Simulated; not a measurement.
# BrCl2H2NSn: two geometries relaxed

Aim: relax the geometries before and after the reaction (1,2-elimination), and see whether they are two minima and how far apart in energy. Meant to form: H4–Br2; to break: Sn1–Br2, H4–N3. The start is a guess near the saddle point, from which both ends are pulled out.

Program: an electronic-structure code. Level of theory: RKS PBE-D4/def2-SVP. These are calculated values, not measurements.

## 1. The system as given

Bond lengths: Sn1–Br2 3.026 Å, Sn1–N3 2.063 Å, Sn1–Cl5 2.349 Å, Sn1–Cl6 2.312 Å, N3–H7 1.018 Å. Angles: Br2–Sn1–N3 73.7°, Br2–Sn1–Cl5 125.4°, Br2–Sn1–Cl6 107.1°, N3–Sn1–Cl5 121.9°, N3–Sn1–Cl6 116.9°, Cl5–Sn1–Cl6 108.2°, Sn1–N3–H7 114.2°.

Coordinates:

```xyz
7

Sn    0.0932    0.4574    0.6800
Br    1.6685   -1.8973   -0.3825
N    -0.9602   -0.2617   -0.9414
H    -0.0318   -1.1931   -1.1591
Cl    0.8614    2.6752    0.7784
Cl   -0.6807   -0.1343    2.7767
H    -0.9505    0.3539   -1.7521
```

## 2. A restrained relaxation towards end A

Springs on the bonds that form and break draw the guess towards this end; the thresholds are loose.

input.yaml

```yaml
crystal:
  periodic: [false, false, false]
  atoms:
    - { symbol: Sn, position_ang: [0.0932, 0.4574, 0.68] }
    - { symbol: Br, position_ang: [1.6685, -1.8973, -0.3825] }
    - { symbol: "N", position_ang: [-0.9602, -0.2617, -0.9414] }
    - { symbol: H, position_ang: [-0.0318, -1.1931, -1.1591] }
    - { symbol: Cl, position_ang: [0.8614, 2.6752, 0.7784] }
    - { symbol: Cl, position_ang: [-0.6807, -0.1343, 2.7767] }
    - { symbol: H, position_ang: [-0.9505, 0.3539, -1.7521] }
basis:
  gaussian: { orbitals: def2-SVP }
hamiltonian:
  xc: pbe
  dispersion: d4
relax:
  f_tol: 0.15
  max_steps: 25
  restrain:
    - { distance: [3, 1], at: 2.81, k: 30.0 }
    - { distance: [0, 1], at: 2.59, k: 30.0 }
    - { distance: [3, 2], at: 1.02, k: 30.0 }
output:
  orbitals: {}
```

Started as:

```console
$ dft run input.yaml --threads 2 --pin off --max-ram 3072MiB --backend cpu --events-out ev --progress --plain --runs-dir out
```

The log of the run, cut to the lines that bear on the results:

```text
Warning: RAYON_NUM_THREADS=2 ignored (pool sized by the plan → 2); use --threads N
[...]
Functional definition: PBE
[...]
1314 factors; their error is unknown
[...]
mean field -102407.27405680 eV, -3763.3979074439 hartree, gradient 3.9e-5 eV, S^2 0.000000; 0 other end points of the search recorded, 0 dependent functions left out
[...]
reference -102407.27409487 eV, -3763.3979088430 hartree; 50, 50 occupied and 68, 68 virtual orbitals, 1314 factors
relax step   1: F+E_penalty+E_count = -102407.52804113 eV  Δ(F+E_penalty+E_count) = +0.000e0 eV  max|allowed force component| = 2.612e0 eV/Å  E_restraint = 14.21954974 eV  max|allowed force component, restraints' pulls added| = 2.963e1 eV/Å  Δτ_max = 0.0000 Å  (31 SCF iters, accepted)
[...]
relax step   7: F+E_penalty+E_count = -102409.38558200 eV  Δ(F+E_penalty+E_count) = -1.542e-2 eV  max|allowed force component| = 5.419e-1 eV/Å  E_restraint = 0.01617531 eV  max|allowed force component, restraints' pulls added| = 2.801e-1 eV/Å  Δτ_max = 0.0892 Å  (29 SCF iters, accepted)
[...]
relax step   8: F+E_penalty+E_count = -102409.38219818 eV  Δ(F+E_penalty+E_count) = +3.384e-3 eV  max|allowed force component| = 5.052e-1 eV/Å  E_restraint = 0.01172078 eV  max|allowed force component, restraints' pulls added| = 1.337e-1 eV/Å  Δτ_max = 0.0343 Å  (30 SCF iters, accepted)
  distance H 3 - Br 1 = 2.8237 Å
  distance Sn 0 - Br 1 = 2.5683 Å
  distance H 3 - N 2 = 1.0310 Å
1314 factors; their error is unknown
mean field -102409.12602406 eV, -3763.4659659853 hartree, gradient 4.9e-6 eV, S^2 0.000000; 1 other end points of the search recorded, 0 dependent functions left out
[...]
reference -102409.12606167 eV, -3763.4659673676 hartree; 50, 50 occupied and 68, 68 virtual orbitals, 1314 factors
Total energy: -102409.38223579 eV, -3763.4753815929 hartree
Atom 0 at     0.204716     0.185490     0.613718 Å, force     0.505174    -0.338694    -0.126266 eV/Å
Atom 1 at     1.985143    -1.585944     0.076969 Å, force    -0.151149     0.358285     0.363442 eV/Å
Atom 2 at    -0.978277    -0.332894    -0.966818 Å, force    -0.233259     0.063639     0.025516 eV/Å
Atom 3 at    -0.306877    -0.951723    -1.445515 Å, force    -0.142452    -0.099632    -0.348924 eV/Å
Atom 4 at     1.046894     2.390274     0.605975 Å, force     0.002350    -0.010849     0.012804 eV/Å
Atom 5 at    -0.768512    -0.158306     2.718116 Å, force    -0.000037    -0.013467    -0.010033 eV/Å
Atom 6 at    -1.183188     0.453202    -1.602446 Å, force     0.019372     0.040716     0.083460 eV/Å
Dipole moment:    -0.140363     0.105211    -0.403534 e Å
```

Run time: 22 s. Hardware: 2 threads of Intel Xeon Platinum 8259CL at 2.50GHz (Skylake/Cascade Lake), shared host; peak memory 0.2 GiB.

Step by step:

```csv
step,energy from step 1 (eV),largest force component (eV/Å)
1,0.0000,2.6124
2,-0.9192,1.8966
3,-1.4027,1.4485
4,-1.7500,0.4877
5,-1.8324,0.5760
6,-1.8421,0.5423
7,-1.8575,0.5419
8,-1.8542,0.5052
```

Step 1 is the start. Energies and forces in the table leave out the springs, which the log lists apart; the run stops on the force with the springs' pull added.

After: Bond lengths: Sn1–Br2 2.568 Å, Sn1–N3 2.041 Å, N3–H4 1.031 Å, Sn1–Cl5 2.360 Å, Sn1–Cl6 2.344 Å, N3–H7 1.031 Å. Angles: Br2–Sn1–N3 93.7°, Br2–Sn1–Cl5 113.3°, Br2–Sn1–Cl6 112.0°, N3–Sn1–Cl5 116.2°, N3–Sn1–Cl6 114.7°, Cl5–Sn1–Cl6 106.7°, Sn1–N3–H4 97.7°, Sn1–N3–H7 113.5°, H4–N3–H7 107.5°.

Pairs that crossed the distance rule for bonds on the way: came closer N3–H4.

## 3. End point A

It starts where the restrained run ended.

input.yaml

```yaml
crystal:
  periodic: [false, false, false]
  atoms:
    - { symbol: Sn, position_ang: [0.204716, 0.18549, 0.613718] }
    - { symbol: Br, position_ang: [1.985143, -1.585944, 0.076969] }
    - { symbol: "N", position_ang: [-0.978277, -0.332894, -0.966818] }
    - { symbol: H, position_ang: [-0.306877, -0.951723, -1.445515] }
    - { symbol: Cl, position_ang: [1.046894, 2.390274, 0.605975] }
    - { symbol: Cl, position_ang: [-0.768512, -0.158306, 2.718116] }
    - { symbol: H, position_ang: [-1.183188, 0.453202, -1.602446] }
basis:
  gaussian: { orbitals: def2-SVP }
hamiltonian:
  xc: pbe
  dispersion: d4
relax:
  f_tol: 0.03
  max_steps: 50
```

Started as:

```console
$ dft run input.yaml --threads 2 --pin off --max-ram 3072MiB --backend cpu --events-out ev --progress --plain --runs-dir out
```

The log of the run, cut to the lines that bear on the results:

```text
Warning: RAYON_NUM_THREADS=2 ignored (pool sized by the plan → 2); use --threads N
[...]
[... 1 set-up line as earlier in the session ...]
[...]
1314 factors; their error is unknown
[...]
mean field -102409.12602783 eV, -3763.4659661240 hartree, gradient 2.9e-5 eV, S^2 0.000000; 0 other end points of the search recorded, 0 dependent functions left out
[...]
reference -102409.12606563 eV, -3763.4659675133 hartree; 50, 50 occupied and 68, 68 virtual orbitals, 1314 factors
relax step   1: F+E_penalty+E_count = -102409.38220195 eV  Δ(F+E_penalty+E_count) = +0.000e0 eV  max|allowed force component| = 5.046e-1 eV/Å  Δτ_max = 0.0000 Å  (29 SCF iters, accepted)
[...]
relax step   5: F+E_penalty+E_count = -102409.53968270 eV  Δ(F+E_penalty+E_count) = -1.179e-4 eV  max|allowed force component| = 1.117e-1 eV/Å  Δτ_max = 0.0354 Å  (29 SCF iters, accepted)
[...]
mean field -102409.28338282 eV, -3763.4717488131 hartree, gradient 2.0e-5 eV, S^2 0.000000; 1 other end points of the search recorded, 0 dependent functions left out
[...]
reference -102409.28342114 eV, -3763.4717502213 hartree; 50, 50 occupied and 68, 68 virtual orbitals, 1314 factors
Total energy: -102409.54123369 eV, -3763.4812246579 hartree
Atom 0 at     0.299229     0.068792     0.549679 Å, force     0.000535    -0.003073     0.002847 eV/Å
Atom 1 at     2.220620    -1.524116     0.440616 Å, force    -0.005746     0.003955    -0.002432 eV/Å
Atom 2 at    -1.016115    -0.323530    -0.974787 Å, force     0.003010     0.006651     0.001761 eV/Å
Atom 3 at    -0.519267    -0.885461    -1.683449 Å, force     0.000020    -0.000660    -0.004534 eV/Å
Atom 4 at     1.063664     2.304528     0.481881 Å, force     0.000006    -0.001032     0.000485 eV/Å
Atom 5 at    -0.782548    -0.208632     2.616235 Å, force     0.000345     0.002157    -0.002235 eV/Å
Atom 6 at    -1.265685     0.568518    -1.430175 Å, force     0.001831    -0.007998     0.004108 eV/Å
Dipole moment:    -0.090002    -0.026316    -0.535795 e Å
```

Run time: 17 s. Hardware: 2 threads of Intel Xeon Platinum 8259CL at 2.50GHz (Skylake/Cascade Lake), shared host; peak memory 0.2 GiB.

Relaxation path:

| step | energy from step 1 (eV) | largest force component (eV/Å) |
| --- | --- | --- |
| 1 | 0.0000 | 0.5046 |
| 2 | -0.1123 | 0.3032 |
| 3 | -0.1506 | 0.3273 |
| 4 | -0.1574 | 0.2096 |
| 5 | -0.1575 | 0.1117 |
| 6 | -0.1590 | 0.0080 |

Step 1 is the start.

After: Bond lengths: Sn1–Br2 2.498 Å, Sn1–N3 2.051 Å, N3–H4 1.032 Å, Sn1–Cl5 2.364 Å, Sn1–Cl6 2.349 Å, N3–H7 1.032 Å. Angles: Br2–Sn1–N3 109.8°, Br2–Sn1–Cl5 110.7°, Br2–Sn1–Cl6 108.5°, N3–Sn1–Cl5 111.5°, N3–Sn1–Cl6 109.6°, Cl5–Sn1–Cl6 106.6°, Sn1–N3–H4 107.8°, Sn1–N3–H7 108.5°, H4–N3–H7 106.5°.

(Continued in part 2 of 2.)
